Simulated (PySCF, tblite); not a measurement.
# C₈H₁₂Ge: geometry, infrared bands and NMR shifts

Wanted: the infrared bands and NMR shifts of C₈H₁₂Ge (`C=C=C=C([CH2][GeH3])CC=C`), by calculation.

Computed with tblite 0.8.0 and PySCF 2.14.0, with density-fitted response routines of our own, on a single molecule in the gas phase. Atoms count from 0, in the outputs and in this text.

## (1) Starting geometry

21 atoms, charge 0, multiplicity 1; geometry from: force field or distance geometry start.

Bonds of the start (Å): C0–C1 1.32, C1–C2 1.28, C2–C3 1.33, C3–C4 1.45, C4–Ge5 1.93, C3–C6 1.47, C6–C7 1.47, C7–C8 1.33, C0–H9 1.08, C0–H10 1.08, C4–H11 1.13, C4–H12 1.10, Ge5–H13 1.58, Ge5–H14 1.54, Ge5–H15 1.54, C6–H16 1.10, C6–H17 1.11, C7–H18 1.09, C8–H19 1.08, C8–H20 1.09.

## (2) Relaxing the molecule with GFN2-xTB

Job settings and geometry (Å):

```
{"job": {"kind": "relax", "xc": "GFN2-xTB", "basis": "xTB"}, "charge": 0, "multiplicity": 1}
C      3.615200    -2.303300    -0.215600
C      2.520800    -1.565300    -0.172600
C      1.448800    -0.863900    -0.116600
C      0.329400    -0.151000    -0.091600
C      0.279800     1.080200    -0.858500
Ge    -0.044000     2.667100     0.189100
C     -0.778600    -0.662100     0.734100
C     -2.013900    -0.933300    -0.021100
C     -3.179700    -0.340100     0.219700
H      3.789100    -3.016300     0.573400
H      4.302100    -2.183800    -1.045400
H     -0.530900     1.052000    -1.649800
H      1.234500     1.186200    -1.401100
H      1.374200     3.303800     0.463500
H     -0.665700     2.409700     1.571600
H     -0.885800     3.674600    -0.623200
H     -0.456200    -1.595500     1.219400
H     -1.049900     0.143700     1.451100
H     -1.953600    -1.674200    -0.823000
H     -4.016300    -0.620900    -0.403900
H     -3.328300     0.409400     0.999800
```

Launch:

```
$ OMP_NUM_THREADS=1 python probes_run.py task.json out
```

This one command runs all jobs of the session in turn.

The program printed:

```text
step      E/eV     max force
  0    -680.52177    2.125
  1    -680.69600    2.650
  2    -680.72687    2.214
  3    -680.79597    0.470
  4    -680.82411    0.419
  5    -680.85458    0.680
  6    -680.88156    0.453
  7    -680.90432    0.262
  8    -680.91458    0.263
  9    -680.92629    0.345
 10    -680.93794    0.381
 11    -680.95075    0.289
 12    -680.96245    0.296
 13    -680.97318    0.301
 14    -680.98197    0.298
 15    -680.98808    0.219
 16    -680.99220    0.166
 17    -680.99545    0.174
 18    -680.99854    0.170
 19    -681.00079    0.113
 20    -681.00202    0.070
 21    -681.00293    0.072
 22    -681.00403    0.097
 23    -681.00525    0.114
 24    -681.00641    0.103
 25    -681.00735    0.077
 26    -681.00822    0.067
 27    -681.00913    0.068
 28    -681.01007    0.074
 29    -681.01093    0.066
 30    -681.01177    0.070
 31    -681.01275    0.071
 32    -681.01396    0.085
 33    -681.01537    0.094
 34    -681.01671    0.085
 35    -681.01785    0.069
 36    -681.01890    0.074
 37    -681.02001    0.072
 38    -681.02119    0.080
 39    -681.02224    0.082
 40    -681.02301    0.059
 41    -681.02359    0.046
 42    -681.02414    0.054
 43    -681.02474    0.061
 44    -681.02534    0.057
 45    -681.02586    0.049
 46    -681.02632    0.048
 47    -681.02680    0.054
 48    -681.02735    0.060
 49    -681.02791    0.054
 50    -681.02842    0.052
 51    -681.02887    0.064
 52    -681.02938    0.061
 53    -681.03008    0.055
 54    -681.03104    0.073
 55    -681.03218    0.077
 56    -681.03332    0.092
 57    -681.03439    0.095
 58    -681.03562    0.077
 59    -681.03700    0.088
 60    -681.03838    0.085
 61    -681.03946    0.069
 62    -681.04050    0.065
 63    -681.04144    0.059
 64    -681.04238    0.066
 65    -681.04321    0.062
 66    -681.04423    0.090
 67    -681.04549    0.114
 68    -681.04697    0.104
 69    -681.04795    0.078
 70    -681.04899    0.055
 71    -681.04953    0.048
 72    -681.04998    0.040
 73    -681.05035    0.041
 74    -681.05066    0.038
 75    -681.05092    0.038
 76    -681.05113    0.033
 77    -681.05126    0.024
 78    -681.05136    0.024
 79    -681.05147    0.033
 80    -681.05161    0.035
 81    -681.05178    0.033
 82    -681.05194    0.039
 83    -681.05209    0.032
 84    -681.05227    0.032
 85    -681.05248    0.036
 86    -681.05273    0.033
 87    -681.05295    0.039
 88    -681.05312    0.032
 89    -681.05325    0.020
 90    -681.05337    0.026
 91    -681.05348    0.023
 92    -681.05359    0.025
 93    -681.05370    0.024
 94    -681.05383    0.024
 95    -681.05401    0.036
 96    -681.05427    0.047
 97    -681.05458    0.047
 98    -681.05485    0.034
 99    -681.05504    0.035
100    -681.05518    0.057
101    -681.05539    0.043
102    -681.05564    0.036
103    -681.05586    0.019
104    -681.05598    0.021
105    -681.05608    0.031
106    -681.05615    0.053
107    -681.05622    0.035
108    -681.05628    0.016
109    -681.05632    0.016
110    -681.05635    0.015
111    -681.05642    0.020
112    -681.05648    0.020
113    -681.05652    0.013
114    -681.05654    0.012
115    -681.05657    0.012
116    -681.05661    0.016
117    -681.05665    0.018
118    -681.05668    0.014
119    -681.05672    0.016
120    -681.05675    0.018
121    -681.05678    0.018
122    -681.05682    0.019
123    -681.05686    0.015
124    -681.05689    0.013
125    -681.05692    0.017
126    -681.05695    0.019
127    -681.05699    0.018
128    -681.05705    0.021
129    -681.05713    0.021
130    -681.05723    0.031
131    -681.05735    0.034
132    -681.05748    0.026
133    -681.05759    0.026
134    -681.05770    0.032
135    -681.05781    0.029
136    -681.05789    0.034
137    -681.05798    0.022
138    -681.05804    0.017
139    -681.05809    0.021
140    -681.05816    0.021
141    -681.05822    0.016
142    -681.05827    0.013
143    -681.05829    0.012
144    -681.05832    0.016
145    -681.05836    0.019
146    -681.05841    0.021
147    -681.05846    0.020
148    -681.05850    0.017
149    -681.05855    0.016
150    -681.05860    0.016
151    -681.05865    0.016
152    -681.05870    0.016
153    -681.05876    0.017
154    -681.05882    0.016
155    -681.05887    0.014
156    -681.05891    0.015
157    -681.05894    0.012
158    -681.05897    0.012
159    -681.05899    0.011
160    -681.05900    0.007
```

Along the way: (not every step is listed)

```csv
step,energy from step 0 (eV),largest force (eV/Å)
0,0.0000,2.1251
1,-0.1742,2.6499
2,-0.2051,2.2137
3,-0.2742,0.4703
4,-0.3023,0.4193
5,-0.3328,0.6798
6,-0.3598,0.4529
7,-0.3826,0.2621
8,-0.3928,0.2630
22,-0.4823,0.0975
36,-0.4971,0.0740
50,-0.5067,0.0525
64,-0.5206,0.0662
78,-0.5296,0.0241
92,-0.5318,0.0248
106,-0.5344,0.0532
120,-0.5350,0.0175
134,-0.5359,0.0318
148,-0.5367,0.0171
155,-0.5371,0.0144
156,-0.5371,0.0148
157,-0.5372,0.0120
158,-0.5372,0.0121
159,-0.5372,0.0110
160,-0.5372,0.0075
```

Close pairs (by a distance rule), those that changed most:

```csv
bond,before (Å),after (Å),change (Å)
Ge5–H13,1.579,1.495,-0.084
C4–Ge5,1.929,1.986,+0.057
Ge5–H15,1.544,1.497,-0.047
C4–H11,1.133,1.093,-0.040
Ge5–H14,1.538,1.498,-0.040
C3–C4,1.451,1.491,+0.040
C3–C6,1.473,1.509,+0.035
C1–C2,1.282,1.257,-0.025
```

The end geometry stands in the next job.

## (3) Infrared spectrum with GFN2-xTB

Job settings and geometry (Å):

```
{"job": {"kind": "ir", "xc": "GFN2-xTB", "basis": "xTB"}, "charge": 0, "multiplicity": 1}
C      3.642430    -2.191411    -0.330985
C      2.522742    -1.519587    -0.244748
C      1.446672    -0.875158    -0.158768
C      0.317483    -0.204283    -0.073213
C      0.063848     1.025179    -0.877726
Ge     0.078172     2.672559     0.230671
C     -0.783226    -0.635995     0.863976
C     -1.997507    -1.047329     0.089314
C     -3.126770    -0.364995     0.059465
H      3.817346    -3.074037     0.263200
H      4.430709    -1.887914    -1.001037
H     -0.912449     0.953692    -1.363818
H      0.824049     1.130871    -1.653614
H      1.278311     2.716094     1.120747
H     -1.129305     2.791043     1.109016
H      0.099956     3.890373    -0.639695
H     -0.433476    -1.472111     1.474148
H     -1.032961     0.205590     1.520094
H     -1.885062    -1.952894    -0.493357
H     -3.973795    -0.684430    -0.524149
H     -3.256087     0.541687     0.630009
```

The program printed:

```text
mode    cm-1     km/mol
  1      13.3      0.08
  2      35.6      0.10
  3      59.2      0.02
  4      75.5      0.09
  5      96.3      0.13
  6     153.9      0.17
  7     159.3      1.52
  8     218.3      0.09
  9     248.9      0.96
 10     302.6      2.01
 11     402.7      2.23
 12     438.8     10.54
 13     446.6     31.06
 14     450.8     26.74
 15     470.9      4.96
 16     506.9      3.05
 17     521.5     12.70
 18     632.9     14.93
 19     639.4     30.43
 20     752.2     59.38
 21     774.3    501.96
 22     801.2     81.89
 23     809.9     42.21
 24     860.2     91.82
 25     869.0    110.07
 26     893.0     11.73
 27     913.6      8.97
 28     955.5      1.85
 29     972.8      1.80
 30    1020.7     15.93
 31    1044.6     44.78
 32    1076.2      2.89
 33    1156.4      1.61
 34    1172.3     43.56
 35    1208.5      5.53
 36    1218.7     58.41
 37    1264.9      4.72
 38    1292.6      9.84
 39    1396.8      6.25
 40    1411.9      2.13
 41    1428.6      2.34
 42    1449.4      1.92
 43    1709.1     14.18
 44    1722.8      5.64
 45    1970.2    148.25
 46    2054.8    478.93
 47    2073.1    436.02
 48    2184.3    108.69
 49    2920.8     44.09
 50    2935.4     30.73
 51    2966.5     29.74
 52    2972.7     28.27
 53    3054.4     30.35
 54    3074.3     26.39
 55    3084.0     25.36
 56    3086.5     30.68
 57    3118.9     57.19
```

The strongest bands and the atoms that carry them (share of the mass-weighted mode):

```csv
cm⁻¹,km/mol,atoms
774,502.0,"H13 33 %, H14 31 %, H15 30 %"
801,81.9,"C4 18 %, C6 15 %, H11 14 %, H12 13 %"
860,91.8,"H13 48 %, H15 25 %, H14 20 %"
869,110.1,"H14 48 %, H15 33 %, H13 14 %"
1970,148.2,"H14 41 %, H15 35 %, H13 23 %"
2055,478.9,"H14 53 %, H15 43 %"
2073,436.0,"H13 73 %, H15 21 %"
2184,108.7,"C1 48 %, C2 44 %"
```

## (4) Nuclear shieldings: PBE0/pcSseg-1

Settings changed since step 3:

```diff
@@ -1,2 +1,2 @@
-{"job": {"kind": "ir", "xc": "GFN2-xTB", "basis": "xTB"}, "charge": 0, "multiplicity": 1}
+{"job": {"kind": "nmr", "xc": "PBE0", "basis": "pcSseg-1"}, "charge": 0, "multiplicity": 1}
 C      3.642430    -2.191411    -0.330985
```

Method: GIAO PBE0/pcSseg-1 NMR shielding, non-relativistic, gas phase.

The program printed:

```text
coarse grid: 78520 points
cycle   1  E = -2387.9583467690  dE =  4.736e-01  |g| = 9.191e-01  |ddm| = 4.591e+00
cycle   2  E = -2387.9415972491  dE =  1.675e-02  |g| = 9.202e-01  |ddm| = 1.189e+00
cycle   3  E = -2388.0391918577  dE = -9.759e-02  |g| = 1.254e-01  |ddm| = 7.037e-01
cycle   4  E = -2388.0401514041  dE = -9.595e-04  |g| = 9.778e-02  |ddm| = 1.994e-01
cycle   5  E = -2388.0427546893  dE = -2.603e-03  |g| = 1.744e-02  |ddm| = 1.039e-01
cycle   6  E = -2388.0428265023  dE = -7.181e-05  |g| = 5.045e-03  |ddm| = 1.855e-02
cycle   7  E = -2388.0428323037  dE = -5.801e-06  |g| = 2.033e-03  |ddm| = 6.543e-03
final grid: 167168 points
cycle   8  E = -2388.0428547446  dE =  1.640e-06  |g| = 3.313e-03  |ddm| = 8.506e-03
cycle   9  E = -2388.0428484979  dE =  6.247e-06  |g| = 5.843e-03  |ddm| = 8.872e-03
cycle  10  E = -2388.0428576302  dE = -9.132e-06  |g| = 5.054e-04  |ddm| = 5.545e-03
cycle  11  E = -2388.0428576937  dE = -6.346e-08  |g| = 1.380e-04  |ddm| = 5.386e-04
cycle  12  E = -2388.0428576991  dE = -5.410e-09  |g| = 1.555e-05  |ddm| = 1.531e-04
cycle  13  E = -2388.0428576991  dE = -4.275e-11  |g| = 5.535e-06  |ddm| = 2.126e-05
converged SCF energy = -2388.0428576991

GIAO shielding tensors (ppm)
atom      isotropic    diamagn.    paramagn.     s11        s22        s33       span
  0 C       93.338     267.309    -173.971     24.716     83.383    171.914    147.198
  1 C        6.142     259.999    -253.858    -32.554     22.837     28.143     60.697
  2 C       17.420     248.243    -230.823     -2.212      4.429     50.044     52.256
  3 C       55.534     268.445    -212.912    -13.652     22.039    158.213    171.865
  4 C      164.568     248.587     -84.019    141.488    164.511    187.706     46.218
  5 Ge    1562.279    2755.713   -1193.434   1471.159   1527.861   1687.817    216.658
  6 C      139.285     245.840    -106.555    120.313    144.003    153.540     33.227
  7 C       41.098     257.528    -216.430    -78.123     46.078    155.339    233.462
  8 C       62.015     254.093    -192.078    -50.565     79.424    157.185    207.750
  9 H       26.468      31.061      -4.592     24.384     25.311     29.709      5.325
 10 H       26.487      30.975      -4.488     24.374     25.399     29.689      5.315
 11 H       29.053      31.721      -2.667     24.746     28.094     34.320      9.574
 12 H       29.515      31.856      -2.342     24.125     28.698     35.720     11.595
 13 H       28.266      29.579      -1.313     21.752     23.540     39.505     17.754
 14 H       27.816      30.069      -2.252     20.647     24.226     38.576     17.930
 15 H       28.083      28.839      -0.756     21.566     22.352     40.330     18.764
 16 H       28.463      31.847      -3.384     24.630     27.817     32.940      8.309
 17 H       28.653      32.823      -4.171     25.384     29.806     30.769      5.385
 18 H       25.677      31.700      -6.024     22.692     26.046     28.291      5.599
 19 H       26.235      28.388      -2.152     23.376     25.430     29.900      6.524
 20 H       26.116      31.777      -5.661     22.471     25.744     30.134      7.663
```

It took 2.5 min on 1 thread of Intel Xeon at 2.50GHz, shared host; peak memory 1.1 GiB.

Shifts follow as δ = σ(reference) − σ, with reference shieldings (ppm) from runs at the same level and on the same kind of geometry: 1H TMS 31.72, 13C TMS 186.9, 73Ge GeMe4 1331. The references are single molecules in the gas phase. Atoms listed in one row are averaged.

| atoms | environment | σ (ppm) | δ (ppm) |
| --- | --- | --- | --- |
| C1 | inner carbon of a cumulene | 6.1 | 180.8 |
| C2 | inner carbon of a cumulene | 17.4 | 169.5 |
| C7 | alkene CH | 41.1 | 145.8 |
| C3 | terminal carbon of a cumulated C=C=C unit | 55.5 | 131.4 |
| C8 | terminal =CH2 carbon | 62.0 | 124.9 |
| C0 | terminal carbon of a cumulated C=C=C unit | 93.3 | 93.6 |
| C6 | allylic sp3 CH2 | 139.3 | 47.6 |
| C4 | allylic sp3 CH2 bonded to Ge | 164.6 | 22.4 |
| H18 | hydrogen on an alkene CH | 25.68 | 6.04 |
| H20 | hydrogen on a terminal =CH2 carbon | 26.12 | 5.60 |
| H19 | hydrogen on a terminal =CH2 carbon | 26.24 | 5.48 |
| H9, H10 | hydrogen on a terminal carbon of a cumulated C=C=C unit | 26.48 | 5.24 |
| H13, H14, H15 | hydrogen on a germanium bonded to C | 28.05 | 3.66 |
| H16, H17 | hydrogen on an allylic sp3 CH2 | 28.56 | 3.16 |
| H11, H12 | hydrogen on an allylic sp3 CH2 bonded to Ge | 29.28 | 2.43 |
| Ge5 | germanium bonded to C, 3 H | 1562 | -231 |

Charges from the same density, by scheme (e):

```csv
atoms,Mulliken,IAO,Hirshfeld,ESP fit
C0,-0.20,-0.35,-0.11,-0.58
C1,-0.22,-0.02,-0.04,0.16
C2,0.28,-0.08,-0.05,-0.20
C3,-0.47,0.02,0.02,0.08
C4,-0.34,-0.49,-0.14,-0.31
Ge5,0.22,0.48,0.31,0.33
C6,-0.07,-0.26,-0.07,-0.21
C7,-0.24,-0.13,-0.03,-0.06
C8,-0.15,-0.32,-0.10,-0.49
```

Mayer bond orders: C0–C1 2.05, C1–C2 1.69, C2–C3 1.62, C3–C4 1.08, C4–Ge5 0.92, C3–C6 1.05, C6–C7 1.03, C7–C8 1.97.

## (5) Summary of results

| quantity | value |
| --- | --- |
| strongest single infrared mode (GFN2-xTB) | 774 cm⁻¹, 502 km/mol |
| zero-point energy (GFN2-xTB) | 99.4 kcal/mol |
| 13C shifts against TMS (PBE0/pcSseg-1) | 180.8, 169.5, 145.8, 131.4, 124.9, 93.6, 47.6, 22.4 ppm |
| 1H shifts against TMS (PBE0/pcSseg-1, means over atoms taken as alike) | 6.04, 5.60, 5.48, 5.24, 3.66, 3.16, 2.43 ppm |
| 73Ge shifts against GeMe4 (PBE0/pcSseg-1) | -231 ppm |

In words: Over 160 steps the energy fell by 0.537 eV; of the close pairs, Ge5–H13 changed most, 1.579 to 1.495 Å. No mode is imaginary among the 57: a minimum at this level. The strongest single mode, at 774 cm⁻¹, has its largest shares on H13, H14 and H15 (the list is cut at 3 atoms). GFN2-xTB is a fitted tight-binding method: band positions and strengths are rough. Its intensities can rank the bands wrongly. The most deshielded hydrogen is H18 (hydrogen on an alkene CH), at 6.04 ppm: olefinic region. At PBE0/pcSseg-1: Shielding is most anisotropic at C7 (span 233 ppm, paramagnetic term -216 ppm). Spin-orbit coupling is left out, which matters for shieldings and couplings at and beside the heavy atoms.
